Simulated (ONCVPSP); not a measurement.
# An ONCV potential for actinium, from input to tests

Aim: build the potential from the settings below, then test how well it stands in for the atom: other configurations, scattering, ghost states and the plane-wave cutoff that it needs.

Program: ONCVPSP 4.0.1. Reference atom: PBE, scalar-relativistic, spherical and spin-unpolarised. All values are calculated.

### Step 1. The atom and the settings

Typed settings, in words:

```json
{
  "element": "actinium (Ac, Z = 89)",
  "type": "optimised norm-conserving Vanderbilt (ONCV)",
  "frozen core": "[Xe] 4f14 5d10",
  "valence charge": "11",
  "reference configuration": "6s2 6p6 6d1 7s2",
  "partial waves": "6s+7s: rc 2.50 bohr, ncon 3, nbas 7, qcut 5.2 1/bohr, 2 projectors; 6p: rc 2.30 bohr, ncon 4, nbas 7, qcut 3.2 1/bohr, 1 projector; 6d: rc 3.40 bohr, ncon 5, nbas 10, qcut 2.4 1/bohr, 2 projectors, debl 1.4 Ha; f scattering state at 0.43 Ha: rc 3.40 bohr, ncon 4, nbas 7, qcut 3.1 1/bohr, 3 projectors, debl 1.2 Ha",
  "local potential": "polynomial inside 2.15 bohr (lpopt 1, dvloc0 0 Ha)",
  "core correction": "not asked for"
}
```

The outer shells as boxes (Hund's rule for the drawing; the calculation is spin-unpolarised):

```
[Xe] core
4f [↑↓][↑↓][↑↓][↑↓][↑↓][↑↓][↑↓]
5d [↑↓][↑↓][↑↓][↑↓][↑↓]
6s [↑↓]
6p [↑↓][↑↓][↑↓]
6d [↑ ][  ][  ][  ][  ]
7s [↑↓]
```

An earlier all-electron run gives the scale for the radii.

All-electron outer shells of the reference configuration (PBE, scalar-relativistic, ld1.x):

```tsv
shell	level (eV)	outermost node (bohr)	outermost maximum (bohr)
5d	-80.13	0.45	0.86
6s	-40.59	0.84	1.45
6p	-20.12	0.95	1.75
7s	-3.94	1.90	3.76
6d	-2.25	1.17	2.65
7p	-1.18	2.40	5.20
```

### Step 2. Generation

Ac.dat

```
# ATOM AND REFERENCE CONFIGURATION
# atsym  z   nc   nv     iexc    psfile
  Ac 89.00   13    4        4      upf
#
#   n    l    f
    1    0    2.00
    2    0    2.00
    2    1    6.00
    3    0    2.00
    3    1    6.00
    3    2   10.00
    4    0    2.00
    4    1    6.00
    4    2   10.00
    4    3   14.00
    5    0    2.00
    5    1    6.00
    5    2   10.00
    6    0    2.00
    6    1    6.00
    6    2    1.00
    7    0    2.00
#
# PSEUDOPOTENTIAL AND OPTIMIZATION
# lmax
    3
#
#   l,   rc,      ep,       ncon, nbas, qcut
    0    2.50    0.00    3    7    5.20
    1    2.30    0.00    4    7    3.20
    2    3.40    0.00    5   10    2.40
    3    3.40    0.43    4    7    3.10
#
# LOCAL POTENTIAL
# lloc, lpopt,  rc(5),   dvloc0
    4    1    2.15    0.00
#
# VANDERBILT-KLEINMAN-BYLANDER PROJECTORs
# l, nproj, debl
    0    2    3.50
    1    1    1.00
    2    2    1.40
    3    3    1.20
#
# MODEL CORE CHARGE
# icmod, fcfact, rcfact
    0    0.00    0.00
#
# LOG DERIVATIVE ANALYSIS
# epsh1, epsh2, depsh
   -3.00    5.00    0.02
#
# OUTPUT GRID
# rlmax, drl
    6.00    0.01
#
# TEST CONFIGURATIONS
# ncnf
    4
# nvcnf
#   n    l    f
    4
    6    0    2.00
    6    1    6.00
    6    2    1.00
    7    0    1.00
#
    4
    6    0    2.00
    6    1    6.00
    6    2    1.00
    7    0    0.00
#
    4
    6    0    2.00
    6    1    6.00
    6    2    0.00
    7    0    0.00
#
    4
    6    0    1.00
    6    1    6.00
    6    2    1.00
    7    0    2.00
#
```

The run is started by

```console
$ oncvpsp.x < Ac.dat > Ac.out
```

The output, Ac.out (without the consistency checks and plot data):

```text
ONCVPSP  (Optimized Norm-Conservinng Vanderbilt PSeudopotential)
scalar-relativistic version 4.0.1

#   n    l    f        energy (Ha)
    1    0    2.00    -3.9367596E+03
    2    0    2.00    -7.2674669E+02
    2    1    6.00    -6.0996297E+02
    3    0    2.00    -1.8122699E+02
    3    1    6.00    -1.4853843E+02
    3    2   10.00    -1.1881101E+02
    4    0    2.00    -4.5031285E+01
    4    1    6.00    -3.4345182E+01
    4    2   10.00    -2.3124342E+01
    4    3   14.00    -1.1052745E+01
    5    0    2.00    -9.6571554E+00
    5    1    6.00    -6.4360339E+00
    5    2   10.00    -2.9446859E+00
    6    0    2.00    -1.4915869E+00
    6    1    6.00    -7.3944880E-01
    6    2    1.00    -8.2770368E-02
    7    0    2.00    -1.4497874E-01

Reference configufation results
  iterations    26
  all-electron total energy (Ha)   -2.57038766D+04

Begin loop to  construct optimized pseudo wave functions
and semi-local pseudopoentials for all angular momenta

Calculating optimized projector #   1

 for l=   0

    Fraction of norm inside rc  0.948148
    Optimizing pswf for qcut=   5.20 a_B^-1,  ecut=  13.52 Ha
    Residual kinetic energy error=  5.99D-07 Ha

    Energy error per electron        Cutoff
         Ha          eV             Ha
         0.01000     0.27211        6.54
         0.00100     0.02721        8.74
         0.00010     0.00272       10.47
         0.00001     0.00027       11.76

Calculating optimized projector #   2

 for l=   0

    Fraction of norm inside rc  0.073337
    Optimizing pswf for qcut=   5.20 a_B^-1,  ecut=  13.52 Ha
    Residual kinetic energy error=  4.01D-07 Ha

    Energy error per electron        Cutoff
         Ha          eV             Ha
         0.01000     0.27211        5.15
         0.00100     0.02721        8.12
         0.00010     0.00272       10.17
         0.00001     0.00027       11.59

Calculating optimized projector #   1

 for l=   1

    Fraction of norm inside rc  0.728486
    Optimizing pswf for qcut=   3.21 a_B^-1,  ecut=   5.15 Ha
    Residual kinetic energy error=  5.22D-03 Ha

    Energy error per electron        Cutoff
         Ha          eV             Ha
         0.01000     0.27211        3.02
         0.00100     0.02721       21.18
         0.00010     0.00272       27.44
         0.00001     0.00027       36.86

   Wellstate for l =  2  n =  8
     eigenvalue =   1.3172
     asymptotic potential =   1.8172
     half-point radius =  5.5800

Calculating optimized projector #   1

 for l=   2

    Fraction of norm inside rc  0.540371
    Optimizing pswf for qcut=   2.40 a_B^-1,  ecut=   2.87 Ha
    Residual kinetic energy error=  5.06D-03 Ha

    Energy error per electron        Cutoff
         Ha          eV             Ha
         0.01000     0.27211        2.49
         0.00100     0.02721        4.96
         0.00010     0.00272       26.04
         0.00001     0.00027       32.15

Calculating optimized projector #   2

 for l=   2

    Fraction of norm inside rc  0.272521
    Optimizing pswf for qcut=   2.40 a_B^-1,  ecut=   2.87 Ha
    Residual kinetic energy error=  8.51D-02 Ha

    Energy error per electron        Cutoff
         Ha          eV             Ha
         0.01000     0.27211        3.65
         0.00100     0.02721        5.83
         0.00010     0.00272       13.08
         0.00001     0.00027       24.77

WARNING wellstate: localized bound state found for n= 5 l= 3
WARNING this state with energy  0.00110515
WARNING will be used for the first projector

   Wellstate for l =  3  n =  7
     eigenvalue =   1.2011
     asymptotic potential =   1.7011
     half-point radius =  5.3762

   Wellstate for l =  3  n =  9
     eigenvalue =   2.4011
     asymptotic potential =   2.9011
     half-point radius =  6.4073

Calculating optimized projector #   1

 for l=   3

    Fraction of norm inside rc  0.847347
    Optimizing pswf for qcut=   3.10 a_B^-1,  ecut=   4.79 Ha
    Residual kinetic energy error=  8.88D-02 Ha

    Energy error per electron        Cutoff
         Ha          eV             Ha
         0.01000     0.27211       14.15
         0.00100     0.02721       17.81
         0.00010     0.00272       68.18

Calculating optimized projector #   2

 for l=   3

    Fraction of norm inside rc  0.411968
    Optimizing pswf for qcut=   3.10 a_B^-1,  ecut=   4.79 Ha
    Residual kinetic energy error=  5.74D-01 Ha

    Energy error per electron        Cutoff
         Ha          eV             Ha
         0.01000     0.27211       19.71
         0.00100     0.02721       23.22
         0.00010     0.00272       28.92
         0.00001     0.00027       39.22

Calculating optimized projector #   3

 for l=   3

    Fraction of norm inside rc  0.187255
    Optimizing pswf for qcut=   3.10 a_B^-1,  ecut=   4.79 Ha
    Residual kinetic energy error=  9.50D-01 Ha

    Energy error per electron        Cutoff
         Ha          eV             Ha
         0.01000     0.27211       10.40
         0.00100     0.02721       19.53
         0.00010     0.00272       30.04
         0.00001     0.00027       39.60

Construct Vanderbilt / Kleinmman-Bylander projectors

B matrix Hermiticity error, ll=   0
   1   2    1.1181E-04

  Orthonormal projector coefficients  4.3941E+00  3.5931E-01

B matrix Hermiticity error, ll=   2
   1   2   -6.6680E-05

  Orthonormal projector coefficients  3.5638E+00  1.1824E+00

B matrix Hermiticity error, ll=   3
   1   2   -1.0987E-04
   1   3   -1.6117E-04
   2   3   -8.6419E-05

  Orthonormal projector coefficients -5.1338E+00 -2.2977E+00 -1.1880E+00

Pseudoatom total energy  -29.672977

Diagnostic tests using Vanderbilt-Kleinman-Bylander pseudopotentials
  1 or more projectors used as specified by nproj input data

   l    rcore       rmatch      e in        delta e   norm test  slope test

   0   2.5129744   2.5892737  -1.4915869   0.0000032   1.0000943   1.0000910
   0   2.5129744   2.5892737  -0.1449787   0.0000022   1.0000368   1.0000206

   1   2.3110872   2.3812568  -0.7394488  -0.0000028   0.9999976   1.0000065

   2   3.4094559   3.5129744  -0.0827704   0.0000001   1.0000178   1.0000206
   2   3.4094559   3.5129744   1.3172296   0.0000124   1.0001150   1.0001150

   3   3.4094559   3.5129744   0.0011051  -0.0000001   1.0000863   1.0000863
   3   3.4094559   3.5129744   1.2011051   0.0000027   1.0001186   1.0001186
   3   3.4094559   3.5129744   2.4011051   0.0000243   1.0001016   1.0001016

 Testing for bound ghosts
   n   l    E NL Schr. Eq   E Basis Diag.   E Cutoff

   1   0       -1.491584       -1.491585     30.19
   2   0       -0.144977       -0.129037     30.19

   2   1       -0.739452       -0.739392     28.99

   3   2       -0.082770       -0.081892     47.64

 Testing for highly-localized positive-energy ghosts
       l    <radius>/rc     E Basis Diag.   E Cutoff

       0        0.910853        4.786353     30.19  WARNING - GHOST(+)

Test configuration 0

   n   l     f        eae           eps        diff
   1   0  2.0000-3936.75964276
   2   0  2.0000 -726.74668647
   2   1  6.0000 -609.96296862
   3   0  2.0000 -181.22699204
   3   1  6.0000 -148.53842503
   3   2 10.0000 -118.81100840
   4   0  2.0000  -45.03128508
   4   1  6.0000  -34.34518221
   4   2 10.0000  -23.12434158
   4   3 14.0000  -11.05274549
   5   0  2.0000   -9.65715540
   5   1  6.0000   -6.43603385
   5   2 10.0000   -2.94468589
   6   0  2.0000   -1.49158693   -1.49158373    3.20D-06
   6   1  6.0000   -0.73944880   -0.73945164   -2.83D-06
   6   2  1.0000   -0.08277037   -0.08277025    1.17D-07
   7   0  2.0000   -0.14497874   -0.14497657    2.17D-06

    Total energies and differences
      AE_ref= -2.57038766D+04  AE_tst= -2.57038766D+04  dif=  0.00D+00
      PS_ref= -2.96729767D+01  PS_tst= -2.96729767D+01  dif=  1.42D-14
      PSP excitation error= -1.42D-14

Test configuration 1

   n   l     f        eae           eps        diff
   1   0  2.0000-3936.97444227
   2   0  2.0000 -726.96091656
   2   1  6.0000 -610.17719622
   3   0  2.0000 -181.44124361
   3   1  6.0000 -148.75267554
   3   2 10.0000 -119.02522792
   4   0  2.0000  -45.24551349
   4   1  6.0000  -34.55939204
   4   2 10.0000  -23.33852785
   4   3 14.0000  -11.26693063
   5   0  2.0000   -9.87109469
   5   1  6.0000   -6.64983989
   5   2 10.0000   -3.15813610
   6   0  2.0000   -1.70407783   -1.70458254   -5.05D-04
   6   1  6.0000   -0.95085297   -0.95098575   -1.33D-04
   6   2  1.0000   -0.27369279   -0.27360309    8.97D-05
   7   0  1.0000   -0.31870128   -0.31874419   -4.29D-05

    Total energies and differences
      AE_ref= -2.57038766D+04  AE_tst= -2.57036466D+04  dif=  2.30D-01
      PS_ref= -2.96729767D+01  PS_tst= -2.94428583D+01  dif=  2.30D-01
      PSP excitation error= -8.42D-05

Test configuration 2

   n   l     f        eae           eps        diff
   1   0  2.0000-3937.22573634
   2   0  2.0000 -727.21147405
   2   1  6.0000 -610.42774363
   3   0  2.0000 -181.69177052
   3   1  6.0000 -149.00319744
   3   2 10.0000 -119.27572272
   4   0  2.0000  -45.49592035
   4   1  6.0000  -34.80975974
   4   2 10.0000  -23.58885545
   4   3 14.0000  -11.51725124
   5   0  2.0000  -10.12084807
   5   1  6.0000   -6.89931924
   5   2 10.0000   -3.40697541
   6   0  2.0000   -1.95050922   -1.95156054   -1.05D-03
   6   1  6.0000   -1.19388860   -1.19412251   -2.34D-04
   6   2  1.0000   -0.49092224   -0.49059651    3.26D-04

    Total energies and differences
      AE_ref= -2.57038766D+04  AE_tst= -2.57032332D+04  dif=  6.43D-01
      PS_ref= -2.96729767D+01  PS_tst= -2.90292529D+01  dif=  6.44D-01
      PSP excitation error= -2.66D-04

Test configuration 3

psatom: WARNING lschvkbb convergence error n,l,iter=   3   2   4
ea(ii),et,emin,emax -8.946583E-02 -9.841242E-02 -9.841242E-02 -9.841242E-02
run_config: WARNING for fully non-local PS atom, stg. 1
 WARNING no output for configuration 4

Test configuration 4

   n   l     f        eae           eps        diff
   1   0  2.0000-3937.20381601
   2   0  2.0000 -727.18614182
   2   1  6.0000 -610.40238137
   3   0  2.0000 -181.66567303
   3   1  6.0000 -148.97706146
   3   2 10.0000 -119.24955431
   4   0  2.0000  -45.46860280
   4   1  6.0000  -34.78216248
   4   2 10.0000  -23.56099325
   4   3 14.0000  -11.48927636
   5   0  2.0000  -10.08803324
   5   1  6.0000   -6.86439454
   5   2 10.0000   -3.36551185
   6   0  1.0000   -1.86302397   -1.86685723   -3.83D-03
   6   1  6.0000   -1.08075148   -1.08232164   -1.57D-03
   6   2  1.0000   -0.34593882   -0.34345315    2.49D-03
   7   0  2.0000   -0.36424599   -0.36467865   -4.33D-04

    Total energies and differences
      AE_ref= -2.57038766D+04  AE_tst= -2.57022051D+04  dif=  1.67D+00
      PS_ref= -2.96729767D+01  PS_tst= -2.79985831D+01  dif=  1.67D+00
      PSP excitation error= -2.86D-03
```

Wall time 5.5 s (1 thread of Intel Xeon Platinum 8488C, shared host).

The projector energies used in the f channel were 0.001, 1.201, 2.401 Ha; the program set a typed value aside.

All-electron and pseudo partial waves u(r) = r·R(r), from the program's wave files:

```tsv
r (bohr)	6p AE	6p PS	6s AE	6s PS
0.170	-0.0342	0.0153	-0.0076	0.0714
0.340	0.2157	0.0629	0.1732	0.1595
0.510	-0.2908	0.1434	-0.4659	0.2742
0.680	-0.4350	0.2490	-0.4162	0.4136
0.850	-0.2054	0.3642	0.0445	0.5642
1.020	0.1436	0.4751	0.5046	0.7050
1.190	0.4542	0.5768	0.8049	0.8141
1.360	0.6719	0.6703	0.9388	0.8753
1.530	0.7952	0.7512	0.9504	0.8827
1.700	0.8415	0.8052	0.8866	0.8406
1.870	0.8326	0.8171	0.7846	0.7614
2.040	0.7878	0.7849	0.6694	0.6611
2.210	0.7224	0.7223	0.5563	0.5545
2.380	0.6476	0.6476	0.4533	0.4532
2.550	0.5707	0.5707	0.3640	0.3639
2.720	0.4966	0.4966	0.2889	0.2889
2.890	0.4278	0.4278	0.2273	0.2273
3.060	0.3658	0.3658	0.1776	0.1776
3.230	0.3109	0.3109	0.1380	0.1380
3.400	0.2630	0.2630	0.1067	0.1067
3.570	0.2216	0.2216	0.0823	0.0823
3.740	0.1861	0.1861	0.0632	0.0632
3.910	0.1558	0.1558	0.0484	0.0484
4.080	0.1302	0.1302	0.0370	0.0370
4.250	0.1085	0.1085	0.0283	0.0283
4.420	0.0903	0.0903	0.0215	0.0215
```

### Step 3. The configuration tests of the same run

1 test gave no usable energy difference (6s2 6p6 6d0 7s0).

Excitation and ionisation energies from 6s2 6p6 6d1 7s2, with the error of the potential.

| valence configuration | charge | ΔE all-electron (eV) | error AE − PS (meV) |
| --- | --- | --- | --- |
| 6s2 6p6 6d1 7s1 | +1 | 6.260 | -2.3 |
| 6s2 6p6 6d1 7s0 | +2 | 17.509 | -7.2 |
| 6s1 6p6 6d1 7s2 | +1 | 45.485 | -78 |

### Step 4. Logarithmic derivatives

Taken from the files of the generation run. The phase is arctan(r·R′/R) of the radial function R, unwrapped, with energies in Ha. A pole is an energy at which the radial function vanishes at the test radius. The pseudo phase is shifted by a multiple of π to meet the all-electron one at the reference energy. Levels narrower than the energy grid can be missing from the poles. The last column is the largest difference on the grid between −0.5 and +0.5 Ha.

| channel | radius (bohr) | reference (Ha) | poles AE | poles PS | window around the reference with phases within 0.05 rad (Ha) | largest difference near zero (rad) |
| --- | --- | --- | --- | --- | --- | --- |
| s | 2.54 | -0.14 | -1.28, 3.03 | -1.28, 2.98, 4.80 | below 3.9 | 0.000 |
| p | 2.34 | -0.74 | 0.06 | 0.02, 2.86 | below 0.7 | 0.020 |
| d | 3.45 | -0.08 | -2.94, 0.28, 2.54 | 0.28, 2.53 | above -2.9 | 0.000 |
| f | 3.45 | 0.00 | 0.07, 1.55, 4.07 | 0.07, 1.55, 3.76 | below 3.9 | 0.014 |

Phases (rad) along the scan:

```tsv
E (Ha)	p AE	p PS	s AE	s PS
-2.98	1.293	1.292	1.314	1.314
-2.54	1.239	1.236	1.250	1.250
-2.10	1.139	1.134	1.073	1.073
-1.66	0.896	0.886	-0.735	-0.735
-1.22	-0.047	-0.063	-1.606	-1.606
-0.78	-1.156	-1.156	-1.772	-1.772
-0.34	-1.452	-1.455	-1.928	-1.928
0.10	-1.579	-1.591	-2.256	-2.256
0.54	-1.668	-1.703	-3.327	-3.326
0.98	-1.759	-1.879	-4.210	-4.210
1.42	-1.894	-2.718	-4.466	-4.467
1.86	-2.204	-4.339	-4.577	-4.577
2.30	-3.242	-4.592	-4.641	-4.643
2.74	-4.159	-4.692	-4.687	-4.690
3.18	-4.423	-4.764	-4.725	-4.732
3.62	-4.534	-4.842	-4.761	-4.781
4.06	-4.597	-4.965	-4.802	-4.887
4.50	-4.639	-5.306	-4.858	-7.621
4.94	-4.671	-6.767	-4.955	-7.893
```

### Step 5. Plane-wave cutoff and ghosts

Read off the output, the cutoffs (Ha) at which the residual kinetic energy of the hardest occupied pseudo-wave falls to 1 and 0.1 mHa per electron: 21 Ha and 27 Ha.

The program's own ghost test: no bound ghost flagged; GHOST(+) flagged for s at 130.2 eV.

Cutoff (Ha) at which the first wave of each channel reaches a given error (Ha per electron):

```tsv
error	s	p	d	f
1.0e-02	6.5	3.0	2.5	14.1
3.2e-03	7.8	7.5	3.1	16.2
1.0e-03	8.7	21.2	5.0	17.8
3.2e-04	9.7	25.1	11.8	22.0
1.0e-04	10.5	27.4	26.0	68.2
```

### Step 6. What came out

| quantity | value |
| --- | --- |
| cutoffs for 1 and 0.1 mHa per electron, occupied waves | 21 Ha and 27 Ha |
| bound ghosts | none found |
| GHOST(+) flags | s at 130 eV |
| largest test error (AE − PS) | -78 meV, for 6s1 6p6 6d1 7s2 (1 test unsolved) |
| largest phase difference near zero energy, channels read | 0.020 rad |
| projector energies reset by the program | f: 0.001, 1.201, 2.401 Ha |

The worst unpolarised test, 6s1 6p6 6d1 7s2, is off by 78 meV on 45.5 eV; by total energies transferability rates as fair where solved. That test lies far up in energy; among those under 40 eV, nearer to bonding, the largest error is 7.2 meV. Of the tests 1 gave no usable energy difference, which is a warning in itself. By its cutoff, 21 Ha for the looser tolerance, it is of middling hardness. At the looser tolerance the 6p wave is the slowest; 6s needs 9 Ha. No bound ghost shows below the valence levels. Near zero energy the phases of the channels with partial waves agree within 0.020 rad. The program also flags highly localised states, GHOST(+) (s). All of this concerns the isolated atom, not yet a solid.
